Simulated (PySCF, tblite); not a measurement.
# C7H12: changes of charge, electronic excitations, EPR parameters, part 4 of 4

tblite 0.8.0 and PySCF 2.14.0. Atoms count from 0.

## 25. Changes of charge: BLYP-D3(BJ)/def2-SV(P)

This step combines the energies above: geometries from PBE0-D3(BJ)/ma-def2-SVP, zero-point and thermal terms from GFN2-xTB.

Job settings and geometry (Å):

```
{"job": {"kind": "rx", "dirs": [1, -1], "geom": {"xc": "PBE0", "basis": "ma-def2-SVP", "d3": "d3bj", "grid": 1}, "level": {"xc": "BLYP", "basis": "def2-SV(P)", "d3": "d3bj"}}, "charge": 0, "multiplicity": 1}
C      4.132123    -0.550192    -0.033987
C      2.777624    -0.029744    -0.144478
C      1.650660     0.410134    -0.238625
C      0.283942     0.909234    -0.341256
C     -0.768815    -0.074410     0.173957
C     -2.188774     0.459889     0.052369
C     -3.241570    -0.512499     0.560696
H      4.163889    -1.441787     0.611541
H      4.813746     0.198830     0.398274
H      4.531859    -0.837104    -1.019089
H      0.067942     1.159312    -1.395167
H      0.201695     1.860221     0.214333
H     -0.548826    -0.317132     1.227643
H     -0.676692    -1.023182    -0.381780
H     -2.393767     0.708985    -1.003985
H     -2.266847     1.413062     0.604875
H     -3.213940    -1.460858     0.000425
H     -3.082256    -0.754277     1.623851
H     -4.256881    -0.098833     0.463159
```

Output (the driver's rows laid out field by field):

```text
ionisation and electron attachment, BLYP-D3(BJ)/def2-SV(P) // PBE0-D3(BJ)/ma-def2-SVP

row 1
  change                  oxidation
  charge                  1
  multiplicity            2
  vertical_ev             8.7236
  vertical_s2             0.751
  formula                 C7H12
  smiles                  C[C]=[C+]CCCC
  kept                    yes
  pieces                  1
  point_group             C1
  adiabatic_electronic_ev 8.659
  adiabatic_ev            8.4681
  free_energy_ev          8.4467
  s2                      0.751
  bonds_moved             2 3 1.459 1.417; 1 2 1.213 1.252; 0 1 1.455 1.422; 3 11 1.104 1.122
  spin_on                 1 C 0.362; 2 C 0.301
  charge_moved            1 C 0.229; 2 C 0.218; 11 H 0.087; 8 H 0.08
  vertical_back_ev        8.4602
  relaxation_parent_ev    0.1989
  relaxation_ion_ev       0.0646
  reorganisation_ev       0.2635

row 2
  change                  reduction
  charge                  -1
  multiplicity            2
  vertical_ev             -2.7088
  vertical_s2             0.75
```

Run time: 79 s. Hardware: 1 thread of Intel Xeon 6975P-C, shared host.

Energy taken up on oxidation, or given off on reduction (eV; adiabatic with zero-point energy):

| change | product | vertical | adiabatic | free energy | reorganisation | ⟨S²⟩ |
| --- | --- | --- | --- | --- | --- | --- |
| oxidation (multiplicity 2) | C[C]=[C+]CCCC | 8.72 | 8.47 | 8.45 | 0.26 | 0.75 |
| reduction (multiplicity 2) | – | -2.71 | – | – | – | – |

On oxidation to multiplicity 2 charge changes most on C1 (+0.23 e), C2 (+0.22 e), H11 (+0.09 e); the spin sits on C1 (0.36), C2 (0.30); the bond C2–C3 goes from 1.459 to 1.417 Å.

## 26. Single point (C7H12): OPBE/ma-def2-TZVP

Geometry: PBE0-D3(BJ)/ma-def2-SVP.

The job, as its differences from that of step 25:

```diff
@@ -1,2 +1,2 @@
-{"job": {"kind": "rx", "dirs": [1, -1], "geom": {"xc": "PBE0", "basis": "ma-def2-SVP", "d3": "d3bj", "grid": 1}, "level": {"xc": "BLYP", "basis": "def2-SV(P)", "d3": "d3bj"}}, "charge": 0, "multiplicity": 1}
+{"job": {"kind": "sp", "xc": "OPBE", "basis": "ma-def2-TZVP", "grid": 2}, "charge": 0, "multiplicity": 1}
 C      4.132123    -0.550192    -0.033987
```

Output:

```text
coarse grid: 15048 points
cycle   1  E = -273.8304096488  dE =  3.463e-01  |g| = 6.174e-01  |ddm| = 6.875e+00
cycle   2  E = -273.7360878366  dE =  9.432e-02  |g| = 8.417e-01  |ddm| = 3.326e+00
cycle   3  E = -273.9371506307  dE = -2.011e-01  |g| = 9.423e-02  |ddm| = 2.213e+00
cycle   4  E = -273.9371738514  dE = -2.322e-05  |g| = 9.454e-02  |ddm| = 2.939e-01
cycle   5  E = -273.9392523820  dE = -2.079e-03  |g| = 2.984e-02  |ddm| = 1.152e-01
cycle   6  E = -273.9394600109  dE = -2.076e-04  |g| = 7.178e-03  |ddm| = 5.500e-02
cycle   7  E = -273.9394733522  dE = -1.334e-05  |g| = 1.063e-03  |ddm| = 2.287e-02
cycle   8  E = -273.9394735681  dE = -2.159e-07  |g| = 5.583e-04  |ddm| = 6.041e-03
final grid: 142920 points
cycle   9  E = -273.8937838619  dE = -2.676e-04  |g| = 1.006e-02  |ddm| = 5.878e-01
cycle  10  E = -273.8937554468  dE =  2.842e-05  |g| = 1.434e-02  |ddm| = 3.505e-02
cycle  11  E = -273.8938083496  dE = -5.290e-05  |g| = 1.891e-03  |ddm| = 1.816e-02
cycle  12  E = -273.8938088943  dE = -5.447e-07  |g| = 1.292e-03  |ddm| = 3.329e-03
cycle  13  E = -273.8938092841  dE = -3.898e-07  |g| = 3.785e-04  |ddm| = 1.654e-03
cycle  14  E = -273.8938093215  dE = -3.745e-08  |g| = 5.354e-05  |ddm| = 5.755e-04
cycle  15  E = -273.8938093222  dE = -6.471e-10  |g| = 1.325e-05  |ddm| = 1.526e-04
converged SCF energy = -273.8938093222
```

Wall time 40 s (1 thread of Intel Xeon 6975P-C, shared host).

## 27. Single point (C₇H₁₂+ (doublet)): OPBE/ma-def2-TZVP

Geometry: PBE0-D3(BJ)/ma-def2-SVP, that of another charge or spin state.

The job, as its differences from that of step 26:

```diff
@@ -1,2 +1,2 @@
-{"job": {"kind": "sp", "xc": "OPBE", "basis": "ma-def2-TZVP", "grid": 2}, "charge": 0, "multiplicity": 1}
+{"job": {"kind": "sp", "xc": "OPBE", "basis": "ma-def2-TZVP", "grid": 2}, "charge": 1, "multiplicity": 2}
 C      4.132123    -0.550192    -0.033987
```

Output:

```text
final grid: 142920 points
cycle   1  E = -273.5689812949  dE = -4.165e-09  |g| = 5.277e-05  |ddm| = 2.970e-04
converged SCF energy = -273.5689812949
```

Run time: 2.3 min. Hardware: 1 thread of Intel Xeon 6975P-C, shared host.

## 28. Single point (C₇H₁₂): OPBE/ma-def2-TZVP

Geometry: PBE0-D3(BJ)/ma-def2-SVP, that of another charge or spin state.

Job settings and geometry (Å):

```
{"job": {"kind": "sp", "xc": "OPBE", "basis": "ma-def2-TZVP", "grid": 2}, "charge": 0, "multiplicity": 1}
C      4.177229    -0.517642    -0.030196
C      2.826963    -0.080012    -0.113175
C      1.644293     0.321580    -0.206690
C      0.305420     0.774819    -0.298819
C     -0.801338    -0.147496     0.215304
C     -2.177043     0.486424     0.049493
C     -3.296254    -0.424396     0.525606
H      4.303626    -1.402072     0.610414
H      4.814574     0.316190     0.326936
H      4.547726    -0.731978    -1.054073
H      0.136433     1.124025    -1.342909
H      0.297324     1.754247     0.247555
H     -0.613347    -0.387882     1.274557
H     -0.749549    -1.100496    -0.337414
H     -2.332626     0.744578    -1.012675
H     -2.208028     1.440669     0.603873
H     -3.313147    -1.371793    -0.035293
H     -3.190545    -0.668270     1.594098
H     -4.275326     0.056469     0.390486
```

Output:

```text
coarse grid: 15048 points
cycle   1  E = -273.8264030859  dE =  3.640e-01  |g| = 6.069e-01  |ddm| = 7.105e+00
cycle   2  E = -273.7285185218  dE =  9.788e-02  |g| = 8.427e-01  |ddm| = 3.285e+00
cycle   3  E = -273.9305137803  dE = -2.020e-01  |g| = 9.952e-02  |ddm| = 2.151e+00
cycle   4  E = -273.9293259051  dE =  1.188e-03  |g| = 1.214e-01  |ddm| = 2.580e-01
cycle   5  E = -273.9329626438  dE = -3.637e-03  |g| = 2.706e-02  |ddm| = 1.177e-01
cycle   6  E = -273.9331342572  dE = -1.716e-04  |g| = 6.885e-03  |ddm| = 4.705e-02
cycle   7  E = -273.9331464766  dE = -1.222e-05  |g| = 1.142e-03  |ddm| = 1.997e-02
cycle   8  E = -273.9331467433  dE = -2.667e-07  |g| = 5.461e-04  |ddm| = 6.056e-03
final grid: 142920 points
cycle   9  E = -273.8871316453  dE = -2.602e-04  |g| = 9.510e-03  |ddm| = 4.815e-01
cycle  10  E = -273.8871068213  dE =  2.482e-05  |g| = 1.344e-02  |ddm| = 3.597e-02
cycle  11  E = -273.8871538218  dE = -4.700e-05  |g| = 1.699e-03  |ddm| = 1.739e-02
cycle  12  E = -273.8871541170  dE = -2.952e-07  |g| = 1.384e-03  |ddm| = 2.742e-03
cycle  13  E = -273.8871545741  dE = -4.572e-07  |g| = 3.945e-04  |ddm| = 1.363e-03
cycle  14  E = -273.8871546149  dE = -4.079e-08  |g| = 5.872e-05  |ddm| = 5.876e-04
cycle  15  E = -273.8871546157  dE = -8.088e-10  |g| = 1.402e-05  |ddm| = 1.823e-04
converged SCF energy = -273.8871546157
```

Wall time 41 s (1 thread of Intel Xeon 6975P-C, shared host).

## 29. Single point (C₇H₁₂+ (doublet), C[C]=[C+]CCCC): OPBE/ma-def2-TZVP

Geometry: PBE0-D3(BJ)/ma-def2-SVP.

The job, as its differences from that of step 28:

```diff
@@ -1,2 +1,2 @@
-{"job": {"kind": "sp", "xc": "OPBE", "basis": "ma-def2-TZVP", "grid": 2}, "charge": 0, "multiplicity": 1}
+{"job": {"kind": "sp", "xc": "OPBE", "basis": "ma-def2-TZVP", "grid": 2}, "charge": 1, "multiplicity": 2}
 C      4.177229    -0.517642    -0.030196
```

Output:

```text
final grid: 142920 points
cycle   1  E = -273.1231918454  dE =  3.945e-01  |g| = 7.274e-01  |ddm| = 1.330e+00
cycle   2  E = -267.9365733547  dE =  5.187e+00  |g| = 2.096e+00  |ddm| = 7.821e+00
cycle   3  E = -273.5547585454  dE = -5.618e+00  |g| = 1.601e-01  |ddm| = 7.761e+00
cycle   4  E = -273.5574798541  dE = -2.721e-03  |g| = 1.610e-01  |ddm| = 5.164e-01
cycle   5  E = -273.5689741678  dE = -1.149e-02  |g| = 6.793e-02  |ddm| = 1.661e-01
cycle   6  E = -273.5723191884  dE = -3.345e-03  |g| = 1.922e-02  |ddm| = 1.230e-01
cycle   7  E = -273.5301958837  dE =  4.212e-02  |g| = 1.875e-01  |ddm| = 3.587e-01
cycle   8  E = -273.5725053660  dE = -4.231e-02  |g| = 9.412e-03  |ddm| = 3.585e-01
cycle   9  E = -273.5715521025  dE =  9.533e-04  |g| = 2.795e-02  |ddm| = 1.049e-01
cycle  10  E = -273.5725923958  dE = -1.040e-03  |g| = 4.330e-03  |ddm| = 7.488e-02
cycle  11  E = -273.5726000523  dE = -7.656e-06  |g| = 3.992e-03  |ddm| = 2.480e-02
cycle  12  E = -273.5726268787  dE = -2.683e-05  |g| = 2.116e-03  |ddm| = 1.789e-02
cycle  13  E = -273.5726373414  dE = -1.046e-05  |g| = 1.263e-03  |ddm| = 2.009e-02
cycle  14  E = -273.5726398396  dE = -2.498e-06  |g| = 1.577e-03  |ddm| = 1.271e-02
cycle  15  E = -273.5726420444  dE = -2.205e-06  |g| = 5.745e-04  |ddm| = 8.016e-03
cycle  16  E = -273.5726424489  dE = -4.045e-07  |g| = 2.205e-04  |ddm| = 2.941e-03
cycle  17  E = -273.5726424367  dE =  1.219e-08  |g| = 2.202e-04  |ddm| = 7.825e-04
cycle  18  E = -273.5726424652  dE = -2.853e-08  |g| = 1.805e-04  |ddm| = 1.277e-03
cycle  19  E = -273.5726425024  dE = -3.719e-08  |g| = 2.966e-05  |ddm| = 6.235e-04
cycle  20  E = -273.5726425028  dE = -3.974e-10  |g| = 2.627e-05  |ddm| = 3.718e-04
converged SCF energy = -273.5726425028
```

Run time: 75 s. Hardware: 1 thread of Intel Xeon 6975P-C, shared host.

## 30. Single point (C7H12− (doublet)): OPBE/ma-def2-TZVP

Geometry: PBE0-D3(BJ)/ma-def2-SVP, that of another charge or spin state.

Job settings and geometry (Å):

```
{"job": {"kind": "sp", "xc": "OPBE", "basis": "ma-def2-TZVP", "grid": 2}, "charge": -1, "multiplicity": 2}
C      4.132123    -0.550192    -0.033987
C      2.777624    -0.029744    -0.144478
C      1.650660     0.410134    -0.238625
C      0.283942     0.909234    -0.341256
C     -0.768815    -0.074410     0.173957
C     -2.188774     0.459889     0.052369
C     -3.241570    -0.512499     0.560696
H      4.163889    -1.441787     0.611541
H      4.813746     0.198830     0.398274
H      4.531859    -0.837104    -1.019089
H      0.067942     1.159312    -1.395167
H      0.201695     1.860221     0.214333
H     -0.548826    -0.317132     1.227643
H     -0.676692    -1.023182    -0.381780
H     -2.393767     0.708985    -1.003985
H     -2.266847     1.413062     0.604875
H     -3.213940    -1.460858     0.000425
H     -3.082256    -0.754277     1.623851
H     -4.256881    -0.098833     0.463159
```

Output:

```text
final grid: 142920 points
cycle   1  E = -273.8685093280  dE = -1.363e-02  |g| = 6.499e-02  |ddm| = 1.593e+03
cycle   2  E = -273.8565467648  dE =  1.196e-02  |g| = 1.069e-01  |ddm| = 6.151e+02
cycle   3  E = -273.8610743779  dE = -4.528e-03  |g| = 7.578e-02  |ddm| = 1.941e+03
cycle   4  E = -273.8730199274  dE = -1.195e-02  |g| = 1.584e-02  |ddm| = 9.537e+02
cycle   5  E = -273.8709256975  dE =  2.094e-03  |g| = 2.532e-02  |ddm| = 4.532e+02
cycle   6  E = -273.8730947715  dE = -2.169e-03  |g| = 8.339e-03  |ddm| = 8.237e+02
cycle   7  E = -273.8733210297  dE = -2.263e-04  |g| = 5.877e-03  |ddm| = 2.878e+02
cycle   8  E = -273.8734325061  dE = -1.115e-04  |g| = 2.134e-03  |ddm| = 1.100e+02
cycle   9  E = -273.8734528309  dE = -2.032e-05  |g| = 1.276e-03  |ddm| = 4.213e+01
cycle  10  E = -273.8734677233  dE = -1.489e-05  |g| = 1.011e-03  |ddm| = 4.710e+01
cycle  11  E = -273.8734773120  dE = -9.589e-06  |g| = 1.047e-03  |ddm| = 3.912e+01
cycle  12  E = -273.8734837341  dE = -6.422e-06  |g| = 1.320e-03  |ddm| = 4.931e+01
cycle  13  E = -273.8734925929  dE = -8.859e-06  |g| = 2.850e-04  |ddm| = 3.404e+01
cycle  14  E = -273.8734925582  dE =  3.470e-08  |g| = 3.287e-04  |ddm| = 1.804e+01
cycle  15  E = -273.8734929417  dE = -3.835e-07  |g| = 1.181e-04  |ddm| = 6.339e+00
cycle  16  E = -273.8734929425  dE = -8.230e-10  |g| = 8.535e-05  |ddm| = 2.358e+00
converged SCF energy = -273.8734929425
```

Run time: 61 s. Hardware: 1 thread of Intel Xeon 6975P-C, shared host.

## 31. Changes of charge: OPBE/ma-def2-TZVP

This step combines the energies above: geometries from PBE0-D3(BJ)/ma-def2-SVP, zero-point and thermal terms from GFN2-xTB.

The job, as its differences from that of step 30:

```diff
@@ -1,2 +1,2 @@
-{"job": {"kind": "sp", "xc": "OPBE", "basis": "ma-def2-TZVP", "grid": 2}, "charge": -1, "multiplicity": 2}
+{"job": {"kind": "rx", "dirs": [1, -1], "geom": {"xc": "PBE0", "basis": "ma-def2-SVP", "d3": "d3bj", "grid": 1}, "level": {"xc": "OPBE", "basis": "ma-def2-TZVP"}}, "charge": 0, "multiplicity": 1}
 C      4.132123    -0.550192    -0.033987
```

Output (the driver's rows laid out field by field):

```text
ionisation and electron attachment, OPBE/ma-def2-TZVP // PBE0-D3(BJ)/ma-def2-SVP

row 1
  change                  oxidation
  charge                  1
  multiplicity            2
  vertical_ev             8.839
  vertical_s2             0.752
  formula                 C7H12
  smiles                  C[C]=[C+]CCCC
  kept                    yes
  pieces                  1
  point_group             C1
  adiabatic_electronic_ev 8.7394
  adiabatic_ev            8.5485
  free_energy_ev          8.5271
  s2                      0.752
  bonds_moved             2 3 1.459 1.417; 1 2 1.213 1.252; 0 1 1.455 1.422; 3 11 1.104 1.122
  spin_on                 1 C 0.384; 2 C 0.308
  charge_moved            1 C 0.24; 2 C 0.227; 11 H 0.086
  vertical_back_ev        8.5583
  relaxation_parent_ev    0.1811
  relaxation_ion_ev       0.0996
  reorganisation_ev       0.2807

row 2
  change                  reduction
  charge                  -1
  multiplicity            2
  vertical_ev             -0.5528
  vertical_s2             0.75
```

It took 6 min on 1 thread of Intel Xeon 6975P-C, shared host.

Energy taken up on oxidation, or given off on reduction (eV; adiabatic with zero-point energy):

| change | product | vertical | adiabatic | free energy | reorganisation | ⟨S²⟩ |
| --- | --- | --- | --- | --- | --- | --- |
| oxidation (multiplicity 2) | C[C]=[C+]CCCC | 8.84 | 8.55 | 8.53 | 0.28 | 0.75 |
| reduction (multiplicity 2) | – | -0.55 | – | – | – | – |

On oxidation to multiplicity 2 charge changes most on C1 (+0.24 e), C2 (+0.23 e), H11 (+0.09 e); the spin sits on C1 (0.38), C2 (0.31); the bond C2–C3 goes from 1.459 to 1.417 Å.

## 32. What came out

What follows sums up all 4 parts.

```
                                     quantity                                                      value
    strongest single infrared mode (GFN2-xTB)                                      2974 cm⁻¹, 101 km/mol
                 zero-point energy (GFN2-xTB)                                             105.1 kcal/mol
                                  point group                                                         C1
         rotational constants (main isotopes)                                      10.67, 0.79, 0.76 GHz
ionisation energy (wB97X-D3(BJ)/ma-def2-TZVP)                        vertical 9.32 eV, adiabatic 9.02 eV
electron affinity (wB97X-D3(BJ)/ma-def2-TZVP)  vertical -0.96 eV (unbound: the value hangs on the basis)
              lowest singlet (PBE0/def2-SVPD)                                6.47 eV (192 nm), f = 0.000
     brightest single state of those computed                                state 6, 7.26 eV, f = 0.026
   ionisation energy (BLYP-D3(BJ)/def2-SV(P))                        vertical 8.72 eV, adiabatic 8.47 eV
   electron affinity (BLYP-D3(BJ)/def2-SV(P))  vertical -2.71 eV (unbound: the value hangs on the basis)
        ionisation energy (OPBE/ma-def2-TZVP)                        vertical 8.84 eV, adiabatic 8.55 eV
        electron affinity (OPBE/ma-def2-TZVP)  vertical -0.55 eV (unbound: the value hangs on the basis)
```

In words: The lowest mode is imaginary (24i cm⁻¹), so the xTB geometry is not a minimum. Unscaled tight-binding wavenumbers are off by several per cent, some by more. Its intensities can rank the bands wrongly. The optimisation took 3 steps and gained 0.063 eV; among the close pairs (by a distance rule), C1–C2 changed most, from 1.198 to 1.213 Å (PBE0/ma-def2-SVP). At wB97X-D3(BJ)/ma-def2-TZVP, relaxation with the zero-point term after oxidation moves the energy taken up from 9.32 eV (vertical) to 9.02 eV (adiabatic, with zero-point energy). The first singlet state (HOMO→LUMO 0.32, HOMO→LUMO+4 0.31) lies at 6.47 eV and is dark; of the 6 states computed, the strongest absorption comes from state 6 at 7.26 eV (the last computed, so partners may be missing). States above −ε(HOMO) lie where TDDFT describes them poorly and they hang on the basis; the brightest is among them.
